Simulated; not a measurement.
# Hg4Pt: a trial structure relaxed

Where does Hg4Pt go from the start given, SiF4 type (I-43m, No. 217)?

Method: DFT PBE, scalar-relativistic, plane waves, PAW.

1 further run of the same task is left out (it didn't finish).

### 1 The system as given

Symmetry: I-43m, No. 217, cubic system. Conventional cell: a = 6.503 Å, b = 6.503 Å, c = 6.503 Å, α = 90.00°, β = 90.00°, γ = 90.00°. Hg (site symmetry 3m) has 1 Pt at 1.94 Å as nearest neighbours. Pt (site symmetry -43m) is surrounded by 4 Hg at 1.94 Å.

As a file:

```xyz
5
Lattice="-3.2516 3.2516 3.2516 3.2516 -3.2516 3.2516 3.2516 3.2516 -3.2516" Properties=species:S:1:pos:R:3 pbc="T T T"
Hg    1.1186    1.1186    1.1186
Hg   -2.1331    2.1331    2.1331
Hg    2.1331    2.1331   -2.1331
Hg    2.1331   -2.1331    2.1331
Pt    0.0000    0.0000    0.0000
```

### 2 Probe: one point at the start

input.yaml reads:

```yaml
crystal:
  lattice:
    - [-3.2516381834, 3.2516381834, 3.2516381834]
    - [3.2516381834, -3.2516381834, 3.2516381834]
    - [3.2516381834, 3.2516381834, -3.2516381834]
  atoms:
    - { symbol: Hg, position: [0.344, 0.344, 0.344] }
    - { symbol: Hg, position: [0.656, 0.0, 0.0] }
    - { symbol: Hg, position: [0.0, 0.0, 0.656] }
    - { symbol: Hg, position: [0.0, 0.656, 0.0] }
    - { symbol: Pt, position: [0.0, 0.0, 0.0] }
basis:
  ecutwfc: 420
kpoints:
  mp_grid: { grid: [4, 4, 4] }
hamiltonian:
  xc: pbe
scf:
  occupations: { method: gaussian, width: 0.1 }
  lower_state_search: "off"
output:
  forces: true
  stress: true
  eigenvalues: true
```

The run is started by

```sh
> dft run input.yaml --threads 1 --pin off --max-ram 2560MiB --backend cpu --events-out ev --progress --plain --runs-dir out
```

Standard output, shortened:

```text
Warning: RAYON_NUM_THREADS=1 ignored (pool sized by the plan → 1); use --threads N
[...]
Pseudopotentials: kind: paw
Pseudopotential: Hg, paw, valence charge 20, recommended cutoff 420 eV (normal), Hg.paw
Pseudopotential: Pt, paw, valence charge 18, recommended cutoff 420 eV (normal), Pt.paw
Functional definition: PBE
[...]
Crystal: 5 atoms, lattice volume = 137.520 Å³
Basis set: ecut = 420 eV, 2731 PW (Γ), exchange–correlation on 80×80×80 points (8 copies of the dense FFT grid, shifted against one another)
Bands: 59, of which v1, the nominal top of the filled ones, is band 49 counted from 1 (48 counted from 0)
Symmetry: 24 space group operations
Space group: I-43m (ITA 217), of the structure as read, at distance tolerance 5.2e-5 Å
k-points: 8 of 64 (time reversal used)
[...]
SCF iter   1: F=—  HF=-67748.789274 eV  |F-HF|=—  |Δ(HF+E_count)|=         —  Δρ=1.92e-2  dr2=7.34e-1  ethr=1.77e-3  ⟨swp⟩=7.6  Hψ=1937  notcnv=0  defer=2
[...]
SCF iter   8: F=-67748.687911 eV  HF=-67748.687911 eV  |F-HF|=1.28e-7  |Δ(HF+E_count)|=   9.40e-7  Δρ=6.11e-6  dr2=6.74e-8  ethr=1.02e-10  ⟨swp⟩=7.4  Hψ=2098  notcnv=0
[...]
SCF converged after 8 iterations
Free energy (F): -67748.687911 eV
[...]
E sigma→0 (E₀):  -67748.685363 eV
Entropy (-TS):   -0.005097 eV (-1.019 meV/atom)
Fermi energy:    12.519774 eV
[...]
--- Forces (eV/Å), atoms counted from 1 ---
  atom   1  Hg    19.10679686    19.10679686    19.10679686
  atom   2  Hg    19.10679686   -19.10679686   -19.10679686
  atom   3  Hg   -19.10679686   -19.10679686    19.10679686
  atom   4  Hg   -19.10679686    19.10679686   -19.10679686
  atom   5  Pt     0.00000000    -0.00000000    -0.00000000
[...]
--- Stress (GPa, compression-positive) ---
       96.668084       0.000000      -0.000000
        0.000000      96.668084       0.000000
       -0.000000      -0.000000      96.668084
  P = ⅓ Tr σ = 96.6681 GPa (966.681 kbar)
--- Band table (eV; the first three rows and the last of 8) ---
[...]
```

Wall time 5.2 s (1 thread of Arm Neoverse V1, shared host); peak memory 0.34 GiB.

Read-out: pressure 96.7 GPa, largest force 33.09 eV/Å, gap on this mesh 0.21 eV. Stress or forces are large, so a loose relaxation on a coarse mesh comes first.

### 3 A loose first relaxation

Changes to input.yaml since step 2:

```diff
@@ -24 +24,6 @@
   eigenvalues: true
+relax:
+  adjacent_minimum: "off"
+  f_tol: 0.04
+  max_steps: 70
+  cell: { stress_tol: 0.4 }
```

The run is started by

```sh
> dft run input.yaml --threads 1 --pin off --max-ram 2560MiB --backend cpu --events-out ev --progress --plain --runs-dir out
```

Standard output:

```text
Warning: RAYON_NUM_THREADS=1 ignored (pool sized by the plan → 1); use --threads N
Engine: dft, aarch64-unknown-linux-gnu
[... 4 set-up lines as earlier in the session ...]
  parameter kappa = 0.804
  parameter beta = 0.06672455060314922
  exchange = pbe_x(kappa = kappa, mu = beta*pi^2/3)
  correlation = pbe_c(beta = beta)
Crystal: 5 atoms, lattice volume = 137.520 Å³
Basis set: ecut = 420 eV, 2731 PW (Γ), exchange–correlation on 80×80×80 points (8 copies of the dense FFT grid, shifted against one another)
Bands: 59, of which v1, the nominal top of the filled ones, is band 49 counted from 1 (48 counted from 0)
[... 2 set-up lines as earlier in the session ...]
k-points: 8 of 64 (time reversal used)
Non-local potential: Hg, projectors of the file, l = 0: 3, l = 1: 2, l = 2: 2, l = 3: 1
Non-local potential: Pt, projectors of the file, l = 0: 3, l = 1: 2, l = 2: 2, l = 3: 1
PAW form: soft (Blöchl's): semilocal exchange-correlation on the pseudo side does not see the compensation charge
PAW one-centre angular grid: Hg, 590 points (default); XC on 64 Gauss nodes
PAW one-centre angular grid: Pt, 590 points (default); XC on 64 Gauss nodes
Initial density: superposition of atomic densities (neutral atoms: chi_scale 0, normalization atom), corrected by the library's trained network
Initial wavefunctions: pseudopotential atomic-orbital guess
Functional: x = pbe(κ = 0.804, μ = 0.2195149727645171), c = pbe(β = 0.06672455060314922)
SCF iter   1: F=—  HF=-67748.789274 eV  |F-HF|=—  |Δ(HF+E_count)|=         —  Δρ=1.92e-2  dr2=7.34e-1  ethr=1.77e-3  ⟨swp⟩=7.6  Hψ=1937  notcnv=0  defer=2
preconditioner: auto → Resta (q_TF=auto, 2.579 Å⁻¹)  ε∞=5.4  [insulator: Δε(μ)=0.279 eV  Ē_g=11.451 eV  σ=0.100 eV  W_gap=0.95  n_scr=42 (ndim 8)  ℏωp=24.1 eV  f_vac=0.198  D(μ)=0.50/eV (n_scr^D=0)  ε∞_Penn≈5.4]
SCF iter   2: F=—  HF=-67748.705277 eV  |F-HF|=—  |Δ(HF+E_count)|=   8.40e-2  Δρ=7.86e-3  dr2=5.49e-2  ethr=7.49e-4  ⟨swp⟩=2.1  Hψ=696  notcnv=0  defer=27
SCF iter   3: F=—  HF=-67748.691330 eV  |F-HF|=—  |Δ(HF+E_count)|=   1.39e-2  Δρ=4.23e-3  dr2=1.74e-2  ethr=5.60e-5  ⟨swp⟩=2.0  Hψ=697  notcnv=0  defer=27
SCF iter   4: F=—  HF=-67748.688595 eV  |F-HF|=—  |Δ(HF+E_count)|=   2.74e-3  Δρ=1.73e-3  dr2=3.45e-3  ethr=1.78e-5  ⟨swp⟩=1.8  Hψ=465  notcnv=0  defer=27
SCF iter   5: F=—  HF=-67748.687964 eV  |F-HF|=—  |Δ(HF+E_count)|=   6.30e-4  Δρ=3.43e-4  dr2=2.27e-4  ethr=3.52e-6  ⟨swp⟩=2.0  Hψ=520  notcnv=0  defer=27
SCF iter   6: F=—  HF=-67748.687938 eV  |F-HF|=—  |Δ(HF+E_count)|=   2.68e-5  Δρ=5.95e-5  dr2=6.44e-6  ethr=2.31e-7  ⟨swp⟩=2.0  Hψ=621  notcnv=0  defer=27
SCF iter   7: F=—  HF=-67748.687910 eV  |F-HF|=—  |Δ(HF+E_count)|=   2.74e-5  Δρ=2.07e-5  dr2=8.38e-7  ethr=6.57e-9  ⟨swp⟩=2.0  Hψ=675  notcnv=0  defer=27
SCF iter   8: F=-67748.687911 eV  HF=-67748.687911 eV  |F-HF|=1.28e-7  |Δ(HF+E_count)|=   9.40e-7  Δρ=6.11e-6  dr2=6.72e-8  ethr=1.02e-10  ⟨swp⟩=9.1  Hψ=2347  notcnv=0
SCF 1 converged in 8 iterations: F = -67748.687911 eV  dr2 = 6.72e-8
relax step   1: F+E_penalty+E_count = -67748.68791134 eV  Δ(F+E_penalty+E_count) = +0.000e0 eV  max|allowed force component| = 1.911e1 eV/Å  Δτ_max = 0.0000 Å  P = +96.668 GPa  Ω = 137.520 Å³  (8 SCF iters, dr2 threshold 1.00e-7 eV, accepted)
Crystal: 5 atoms, lattice volume = 145.126 Å³
Basis set: ecut = 420 eV, 2899 PW (Γ), exchange–correlation on 80×80×80 points (8 copies of the dense FFT grid, shifted against one another)
Initial density: handed on by an earlier stage of this run
Initial wavefunctions: those handed on with the density
iter 1 solved again at ethr=3.43e-4 eV; its pass at ethr=3.10e-3 eV (dr2=3.36e-1 eV) is discarded
SCF iter   1: F=—  HF=-67768.056527 eV  |F-HF|=—  |Δ(HF+E_count)|=         —  Δρ=1.94e-2  dr2=3.39e-1  ethr=3.43e-4  ⟨swp⟩=1.5  Hψ=2153  notcnv=0
preconditioner: auto → LDOS  [metal: Δε(μ)=0.089 eV  Ē_g=10.662 eV  σ=0.100 eV  W_gap=0.47  n_scr=42 (ndim 8)  ℏωp=23.5 eV  f_vac=0.174  D(μ)=2.19/eV (n_scr^D=12)  β→1.0]
SCF iter   2: F=—  HF=-67768.042256 eV  |F-HF|=—  |Δ(HF+E_count)|=   1.43e-2  Δρ=1.03e-2  dr2=1.43e-1  ethr=3.43e-4  ⟨swp⟩=3.1  Hψ=1004  notcnv=0
SCF iter   3: F=—  HF=-67768.001274 eV  |F-HF|=—  |Δ(HF+E_count)|=   4.10e-2  Δρ=2.62e-3  dr2=1.06e-2  ethr=1.46e-4  ⟨swp⟩=2.2  Hψ=906  notcnv=0  defer=26
SCF iter   4: F=—  HF=-67767.998168 eV  |F-HF|=—  |Δ(HF+E_count)|=   3.11e-3  Δρ=4.09e-4  dr2=1.87e-4  ethr=1.08e-5  ⟨swp⟩=2.0  Hψ=687  notcnv=0  defer=26
SCF iter   5: F=—  HF=-67767.998235 eV  |F-HF|=—  |Δ(HF+E_count)|=   6.72e-5  Δρ=9.40e-5  dr2=1.11e-5  ethr=1.91e-7  ⟨swp⟩=2.1  Hψ=665  notcnv=0  defer=26
SCF iter   6: F=—  HF=-67767.998246 eV  |F-HF|=—  |Δ(HF+E_count)|=   1.12e-5  Δρ=2.30e-5  dr2=7.26e-7  ethr=1.13e-8  ⟨swp⟩=2.0  Hψ=675  notcnv=0  defer=26
SCF iter   7: F=-67767.998247 eV  HF=-67767.998247 eV  |F-HF|=2.60e-7  |Δ(HF+E_count)|=   4.99e-7  Δρ=1.46e-5  dr2=3.56e-7  ethr=5.10e-10  ⟨swp⟩=8.9  Hψ=1954  notcnv=0
SCF 2 converged in 7 iterations: F = -67767.998247 eV  dr2 = 3.56e-7
relax step   2: F+E_penalty+E_count = -67767.99824651 eV  Δ(F+E_penalty+E_count) = -1.931e1 eV  max|allowed force component| = 6.832e0 eV/Å  Δτ_max = 0.1950 Å  P = +34.892 GPa  Ω = 145.126 Å³  energy of the carried Pulay correction = -4.066e-3 eV  (7 SCF iters, dr2 threshold 5.00e-7 eV, accepted)
Crystal: 5 atoms, lattice volume = 166.801 Å³
Basis set: ecut = 420 eV, 3319 PW (Γ), exchange–correlation on 80×80×80 points (8 copies of the dense FFT grid, shifted against one another)
iter 1 solved again at ethr=2.08e-4 eV; its pass at ethr=3.10e-3 eV (dr2=2.03e-1 eV) is discarded
SCF iter   1: F=—  HF=-67772.664858 eV  |F-HF|=—  |Δ(HF+E_count)|=         —  Δρ=9.07e-3  dr2=2.07e-1  ethr=2.08e-4  ⟨swp⟩=1.8  Hψ=2305  notcnv=0
preconditioner: auto → Resta (q_TF=auto, 2.497 Å⁻¹)  ε∞=6.0  [insulator: Δε(μ)=0.628 eV  Ē_g=9.816 eV  σ=0.100 eV  W_gap=1.00  n_scr=42 (ndim 8)  ℏωp=21.9 eV  f_vac=0.218  D(μ)=0.00/eV (n_scr^D=0)  ε∞_Penn≈6.0]
SCF iter   2: F=—  HF=-67772.629736 eV  |F-HF|=—  |Δ(HF+E_count)|=   3.51e-2  Δρ=4.67e-3  dr2=2.50e-2  ethr=2.08e-4  ⟨swp⟩=2.0  Hψ=565  notcnv=0
SCF iter   3: F=—  HF=-67772.627012 eV  |F-HF|=—  |Δ(HF+E_count)|=   2.72e-3  Δρ=2.10e-3  dr2=7.68e-3  ethr=2.55e-5  ⟨swp⟩=2.0  Hψ=791  notcnv=0
SCF iter   4: F=—  HF=-67772.626423 eV  |F-HF|=—  |Δ(HF+E_count)|=   5.89e-4  Δρ=4.23e-4  dr2=4.01e-4  ethr=7.83e-6  ⟨swp⟩=3.0  Hψ=825  notcnv=0
SCF iter   5: F=—  HF=-67772.626630 eV  |F-HF|=—  |Δ(HF+E_count)|=   2.07e-4  Δρ=1.76e-4  dr2=7.96e-5  ethr=4.09e-7  ⟨swp⟩=2.4  Hψ=636  notcnv=0
SCF iter   6: F=—  HF=-67772.626703 eV  |F-HF|=—  |Δ(HF+E_count)|=   7.27e-5  Δρ=4.31e-5  dr2=5.99e-6  ethr=8.12e-8  ⟨swp⟩=2.2  Hψ=638  notcnv=0
SCF iter   7: F=-67772.626719 eV  HF=-67772.626718 eV  |F-HF|=9.95e-7  |Δ(HF+E_count)|=   1.50e-5  Δρ=1.38e-5  dr2=4.73e-7  ethr=5.10e-10  ⟨swp⟩=7.4  Hψ=2071  notcnv=0
SCF 3 converged in 7 iterations: F = -67772.626719 eV  dr2 = 4.73e-7
relax step   3: F+E_penalty+E_count = -67772.62671900 eV  Δ(F+E_penalty+E_count) = -4.628e0 eV  max|allowed force component| = 3.275e0 eV/Å  Δτ_max = 0.0422 Å  P = +14.155 GPa  Ω = 166.801 Å³  energy of the carried Pulay correction = -1.455e-2 eV  (7 SCF iters, dr2 threshold 5.00e-7 eV, accepted)
[... 12 lines left out ...]
relax step   4: F+E_penalty+E_count = -67775.11231280 eV  Δ(F+E_penalty+E_count) = -2.486e0 eV  max|allowed force component| = 1.622e0 eV/Å  Δτ_max = 0.1924 Å  P = +5.877 GPa  Ω = 153.280 Å³  energy of the carried Pulay correction = -8.190e-3 eV  (6 SCF iters, dr2 threshold 5.00e-7 eV, accepted)
[... 12 lines left out ...]
relax step   5: F+E_penalty+E_count = -67776.51897342 eV  Δ(F+E_penalty+E_count) = -1.407e0 eV  max|allowed force component| = 6.221e-1 eV/Å  Δτ_max = 0.2000 Å  P = -0.733 GPa  Ω = 145.866 Å³  energy of the carried Pulay correction = -4.450e-3 eV  (8 SCF iters, dr2 threshold 5.00e-7 eV, accepted)
[... 13 lines left out ...]
relax step   6: F+E_penalty+E_count = -67777.23438241 eV  Δ(F+E_penalty+E_count) = -7.154e-1 eV  max|allowed force component| = 2.067e-1 eV/Å  Δτ_max = 0.1943 Å  P = -0.387 GPa  Ω = 129.060 Å³  energy of the carried Pulay correction = +4.796e-3 eV  (8 SCF iters, dr2 threshold 5.00e-7 eV, accepted)
[... 11 lines left out ...]
relax step   7: F+E_penalty+E_count = -67777.16495286 eV  Δ(F+E_penalty+E_count) = +6.943e-2 eV  max|allowed force component| = 2.207e-1 eV/Å  Δτ_max = 0.0970 Å  P = +4.447 GPa  Ω = 120.964 Å³  energy of the carried Pulay correction = +9.680e-3 eV  (6 SCF iters, dr2 threshold 5.00e-7 eV, rejected (line search))
[... 12 lines left out ...]
relax step   8: F+E_penalty+E_count = -67777.27189485 eV  Δ(F+E_penalty+E_count) = -3.751e-2 eV  max|allowed force component| = 6.983e-2 eV/Å  Δτ_max = 0.0373 Å  P = +0.200 GPa  Ω = 127.377 Å³  energy of the carried Pulay correction = +5.786e-3 eV  (8 SCF iters, accepted)
[... 10 lines left out ...]
relax step   9: F+E_penalty+E_count = -67777.27596973 eV  Δ(F+E_penalty+E_count) = -4.075e-3 eV  max|allowed force component| = 3.962e-5 eV/Å  Δτ_max = 0.0174 Å  P = -0.007 GPa  Ω = 127.728 Å³  energy of the carried Pulay correction = +5.579e-3 eV  (6 SCF iters, dr2 threshold 3.05e-7 eV, accepted)
Initial wavefunctions: pseudopotential atomic-orbital guess (no wavefunctions were taken with the density)
iter 1 solved again at ethr=4.72e-8 eV; its pass at ethr=3.10e-3 eV (dr2=4.62e-5 eV) is discarded
SCF iter   1: F=—  HF=-67777.272834 eV  |F-HF|=—  |Δ(HF+E_count)|=         —  Δρ=1.96e-4  dr2=8.61e-6  ethr=4.72e-8  ⟨swp⟩=3.0  Hψ=2796  notcnv=0
preconditioner: auto → LDOS  [insulator: Δε(μ)=0.166 eV  Ē_g=10.658 eV  σ=0.100 eV  W_gap=0.57  n_scr=42 (ndim 8)  ℏωp=25.0 eV  f_vac=0.111  D(μ)=3.91/eV (n_scr^D=18)  ε∞_Penn≈6.5  β→1.0]
SCF iter   2: F=—  HF=-67777.272818 eV  |F-HF|=—  |Δ(HF+E_count)|=   1.62e-5  Δρ=6.14e-5  dr2=3.38e-6  ethr=8.78e-9  ⟨swp⟩=2.0  Hψ=867  notcnv=0
SCF iter   3: F=—  HF=-67777.272817 eV  |F-HF|=—  |Δ(HF+E_count)|=   1.10e-6  Δρ=2.43e-5  dr2=6.76e-7  ethr=3.45e-9  ⟨swp⟩=2.0  Hψ=850  notcnv=0
SCF iter   4: F=—  HF=-67777.272817 eV  |F-HF|=—  |Δ(HF+E_count)|=   1.82e-7  Δρ=5.74e-6  dr2=3.76e-8  ethr=6.89e-10  ⟨swp⟩=2.1  Hψ=678  notcnv=0
SCF iter   5: F=-67777.272817 eV  HF=-67777.272817 eV  |F-HF|=4.37e-10  |Δ(HF+E_count)|=   9.56e-9  Δρ=7.52e-7  dr2=5.82e-10  ethr=3.27e-12  ⟨swp⟩=3.5  Hψ=1719  notcnv=0
SCF 10 converged in 5 iterations: F = -67777.272817 eV  dr2 = 5.82e-10
relax step  10: F+E_penalty+E_count = -67777.27281650 eV  Δ(F+E_penalty+E_count) = +3.153e-3 eV  max|allowed force component| = 4.224e-5 eV/Å  Δτ_max = 0.0000 Å  P = -0.046 GPa  Ω = 127.728 Å³  stress off target by 4.64e-2 GPa  SCF on the basis re-selected at this cell (its energy is not comparable with the rows above)  (5 SCF iters)
basis re-selected at this cell: Δ(F+E_penalty+E_count) = +3.153e-3 eV, ΔP = -0.040 GPa vs the last step (what re-selecting the basis moved, of the pressure what is left beyond the Pulay correction that the steps carried, after the strain that the cell walked since its last selection, with what the two solves' SCF thresholds leave and, on support functions, any second-order correction that the steps lacked; it is no measure of the basis error at this ecutwfc). This SCF's stress stands 4.64e-2 GPa from its target on what of the cell is left free (relax.cell.stress_tol is 4.00e-1 GPa) and its largest allowed force component is 4.22e-5 eV/Å (relax.f_tol is 4.00e-2 eV/Å): within both
SCF converged after 5 iterations
Free energy (F): -67777.272817 eV
Harris-Foulkes:  -67777.272817 eV  (|F-HF|=4.37e-10)
Internal energy: -67777.253256 eV  (E = F + TS)
E sigma→0 (E₀):  -67777.263036 eV
Entropy (-TS):   -0.019560 eV (-3.912 meV/atom)
Fermi energy:    13.537806 eV
--- Per-component energies (eV) ---
  E_band       = -1997.045541
  E_kinetic    = 3051.562623
  E_local      = -13851.449226  (includes V_loc(G=0)·N_el)
  E_nonlocal   = 487.187907
  E_hartree    = 5860.558265
  E_xc         = -1143.717288
  E_vxc        = -1352.229627  (∫ρ·V_xc dr)
  E_paw        = -49230.718224  (= ΣΔE_a)
  E_vpaw       = -2053.234222  (= ΣTr[D̂ρ^β])
  E_aug_tail   = 0.003926  (compensation charges beyond the density's cutoff)
  E_ewald      = -12950.681239
  E_smearing   = -0.019560  (= −TS)
  E_closure    = 0.000000  (closes the sum)
  Σ components = -67777.272817   (vs F -67777.272817, Δ=0.00e0)
--- Forces (eV/Å), atoms counted from 1 ---
  atom   1  Hg     0.00004224     0.00004224     0.00004224
  atom   2  Hg     0.00004224    -0.00004224    -0.00004224
  atom   3  Hg    -0.00004224    -0.00004224     0.00004224
  atom   4  Hg    -0.00004224     0.00004224    -0.00004224
  atom   5  Pt    -0.00000000     0.00000000     0.00000000
  max |Σ_I F_I| component: 8.96e-21 eV/Å
--- Stress (GPa, compression-positive) ---
       -0.046377       0.000000       0.000000
       -0.000000      -0.046377      -0.000000
       -0.000000      -0.000000      -0.046377
  P = ⅓ Tr σ = -0.0464 GPa (-0.464 kbar)
--- Band table (eV; the first three rows and the last of 8) ---
  k-point 0: bands = ["-101.7055", "-101.7045", "-101.7045", "-101.7045", "-85.2274", "-50.1637", "-50.1637", "-50.1637", "-50.1585", "-50.1585", "-50.1585", "-50.1400", "-50.1392", "-50.1392", "-50.1392", "-50.1344", "-50.1344", "-39.4513", "-39.4513", "-39.4513", "4.1257", "5.2220", "5.2220", "5.3348", "5.3348", "5.3348", "5.6574", "5.6574", "5.6822", "6.1662", "6.1662", "6.1662", "6.6011", "6.6011", "6.6011", "6.9307", "6.9307", "6.9307", "7.4329", "7.4329", "7.4329", "10.2984", "10.2984", "10.2984", "10.9862", "10.9862", "13.3257", "13.3257", "13.3257", "14.4632", "14.4632", "14.4632", "14.6117", "14.6117", "14.6117", "17.2561", "19.9936", "19.9936", "21.3252"]
  k-point 1: bands = ["-101.7053", "-101.7046", "-101.7045", "-101.7045", "-85.2274", "-50.1627", "-50.1624", "-50.1600", "-50.1566", "-50.1566", "-50.1550", "-50.1429", "-50.1422", "-50.1422", "-50.1387", "-50.1379", "-50.1356", "-39.4525", "-39.4519", "-39.4513", "4.5195", "5.3620", "5.4303", "5.4543", "5.5316", "5.6316", "5.7999", "5.8054", "5.9977", "6.1010", "6.1929", "6.3061", "6.4585", "6.5910", "6.6075", "6.7885", "6.8695", "6.8749", "7.0024", "7.1963", "7.2017", "9.4827", "9.8276", "10.1665", "10.6494", "10.7871", "10.9455", "11.6977", "13.5213", "13.8047", "14.3502", "15.1177", "16.3379", "16.8853", "16.9770", "18.8600", "19.8369", "19.8442", "20.9850"]
  k-point 2: bands = ["-101.7050", "-101.7050", "-101.7045", "-101.7045", "-85.2274", "-50.1620", "-50.1615", "-50.1514", "-50.1513", "-50.1512", "-50.1510", "-50.1481", "-50.1480", "-50.1465", "-50.1464", "-50.1373", "-50.1373", "-39.4536", "-39.4525", "-39.4513", "4.8832", "5.5821", "5.6209", "5.7764", "5.9928", "6.0003", "6.0656", "6.1226", "6.2313", "6.2398", "6.2470", "6.2626", "6.3338", "6.3673", "6.5556", "6.6731", "6.7557", "6.7914", "6.8265", "6.8419", "7.2537", "7.5438", "9.4911", "9.6071", "10.0824", "10.6487", "10.7130", "10.7622", "13.4842", "13.6869", "14.3868", "16.6793", "17.4911", "17.6122", "17.9682", "19.8114", "20.3336", "21.1116", "21.6637"]
  k-point 7: bands = ["-101.7050", "-101.7050", "-101.7050", "-101.7040", "-85.2274", "-50.1666", "-50.1602", "-50.1602", "-50.1593", "-50.1593", "-50.1593", "-50.1394", "-50.1394", "-50.1394", "-50.1359", "-50.1359", "-50.1359", "-39.4537", "-39.4537", "-39.4537", "5.5623", "5.5623", "5.5623", "5.5748", "5.5748", "5.5748", "5.8884", "5.8884", "5.8884", "6.4093", "6.4093", "6.4093", "6.5237", "6.5237", "6.5237", "6.8448", "7.0351", "7.0351", "7.4635", "7.4635", "8.6538", "9.5947", "9.5947", "9.6235", "9.6235", "9.6235", "9.6753", "9.6753", "9.6753", "12.9093", "12.9093", "15.6474", "18.1916", "18.1916", "18.1916", "20.7116", "22.2261", "22.2261", "22.2261"]
--- Relaxed structure (9 steps of the walk, 8 accepted, 1 SCFs on fresh bases) ---
  F+E_penalty+E_count = -67777.27281650 eV   max|allowed force component| = 4.224e-5 eV/Å   (the final SCF, on the basis selected at the relaxed cell)
  cell:  # Å, volume = 127.7279 Å³
    - [-3.1725507412837666, 3.172550741283767, 3.172550741283767]
    - [3.1725507412837666, -3.172550741283767, 3.172550741283767]
    - [3.1725507412837666, 3.172550741283767, -3.172550741283767]
  atoms:
    - { symbol: Hg, position: [0.4999980884432621, 0.4999980884432621, 0.4999980884432621] }
    - { symbol: Hg, position: [0.5000019115567379, -5.551115123125783e-17, -5.551115123125783e-17] }
    - { symbol: Hg, position: [0.0, 5.551115123125783e-17, 0.500001911556738] }
    - { symbol: Hg, position: [0.0, 0.500001911556738, 5.551115123125783e-17] }
    - { symbol: Pt, position: [-1.3870796143818277e-18, 5.868413753153881e-19, -1.867222557821692e-18] }
```

It took 62 s on 1 thread of Arm Neoverse V1, shared host; peak memory 0.35 GiB.

Step by step:

| step | energy from step 1 (eV/cell) | largest force component (eV/Å) | pressure (GPa) | volume (Å³) |
| --- | --- | --- | --- | --- |
| 1 | 0.0000 | 19.1068 | 96.67 | 137.52 |
| 2 | -19.3103 | 6.8322 | 34.89 | 145.13 |
| 3 | -23.9388 | 3.2747 | 14.16 | 166.80 |
| 4 | -26.4244 | 1.6220 | 5.88 | 153.28 |
| 5 | -27.8311 | 0.6221 | -0.73 | 145.87 |
| 6 | -28.5465 | 0.2067 | -0.39 | 129.06 |
| 7 | -28.4770 | 0.2207 | 4.45 | 120.96 |
| 8 | -28.5840 | 0.0698 | 0.20 | 127.38 |
| 9 | -28.5881 | 0.0000 | -0.01 | 127.73 |
| 10 | -28.5849 | 0.0000 | -0.05 | 127.73 |

Step 1 is the start. Step 10 repeats the geometry before it on a plane-wave basis chosen anew for that cell, so its energy need not be comparable with the rows above. Step 7 was tried and not accepted.

Lengths and angles in the start's conventional setting:

|  | before | after | change |
| --- | --- | --- | --- |
| a (Å) | 6.503 | 6.345 | -2.4 % |
| b (Å) | 6.503 | 6.345 | -2.4 % |
| c (Å) | 6.503 | 6.345 | -2.4 % |
| volume (Å³/atom) | 27.50 | 25.55 | -7.1 % |
| shortest distance (Å) | 1.937 | 2.747 | +41.8 % |
| space group (0.01 Å) | I-43m | Im-3m | changed |

(Continued in part 2 of 2.)
